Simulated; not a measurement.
# CdO: the cost of one run

Method: DFT PBE, scalar-relativistic, plane waves, PAW.

1 further run of the same task is left out (set aside as unsound or not needed).

## (1) The starting structure

It takes space group Fm-3m (No. 225, cubic). Conventional cell: a = 4.767 Å, b = 4.767 Å, c = 4.767 Å, α = 90.00°, β = 90.00°, γ = 90.00°. Cd (site symmetry m-3m) has 6 O at 2.38 Å as nearest neighbours. Around O (site symmetry m-3m) lie 6 Cd at 2.38 Å.

Coordinates:

```cif
data_structure
_symmetry_space_group_name_H-M 'P 1'
_symmetry_Int_Tables_number 1
_cell_length_a 3.3710
_cell_length_b 3.3710
_cell_length_c 3.3710
_cell_angle_alpha 60.000
_cell_angle_beta 60.000
_cell_angle_gamma 60.000
_cell_volume 27.09
loop_
_atom_site_label
_atom_site_type_symbol
_atom_site_fract_x
_atom_site_fract_y
_atom_site_fract_z
_atom_site_occupancy
Cd1 Cd 0.50000 0.50000 0.50000 1
O1 O 0.00000 0.00000 0.00000 1
```

The cell was relaxed beforehand at this level, from a generated guess; it needn't be the stable form of this composition. At a tolerance of 0.05 Å it has space group Fm-3m (No. 225); it has 13.54 Å³/atom, an uncorrected energy of -1.01 eV/atom over the elements.

## (2) Electronic structure at the relaxed geometry

input.yaml

```yaml
crystal:
  lattice:
    - [0.0, 2.3836688924, 2.3836688924]
    - [2.3836688924, 0.0, 2.3836688924]
    - [2.3836688924, 2.3836688924, 0.0]
  atoms:
    - { symbol: Cd, position: [0.5, 0.5, 0.5] }
    - { symbol: O, position: [0.0, 0.0, 0.0] }
basis:
  ecutwfc: 420
kpoints:
  mp_grid: { grid: [20, 20, 20] }
  band_path:
    path:
      - [[0.0, 0.0, 0.0], [0.5, 0.0, 0.5], [0.625, 0.25, 0.625]]
      - [[0.375, 0.375, 0.75], [0.0, 0.0, 0.0], [0.5, 0.5, 0.5], [0.5, 0.25, 0.75], [0.5, 0.0, 0.5]]
    npoints: 14
hamiltonian:
  xc: pbe
scf:
  occupations: { method: gaussian, width: 0.1 }
  n_extra_bands: 6
output:
  forces: true
  stress: true
  eigenvalues: true
  populations: true
  dos: { projected: true, de: 0.02, nscf_kmesh: { grid: [24, 24, 24] } }
  bader: true
  write_density: true
  write_potential: true
  elf: true
  volumetric_format: npy
```

Command:

```bash
$ dft run input.yaml --threads 1 --pin off --max-ram 2048MiB --backend cpu --events-out ev --progress --plain --runs-dir out
```

What time and memory should one allow on 1 thread of Arm Neoverse V1, shared host?

About 22 s, with a peak of 0.39 GiB.
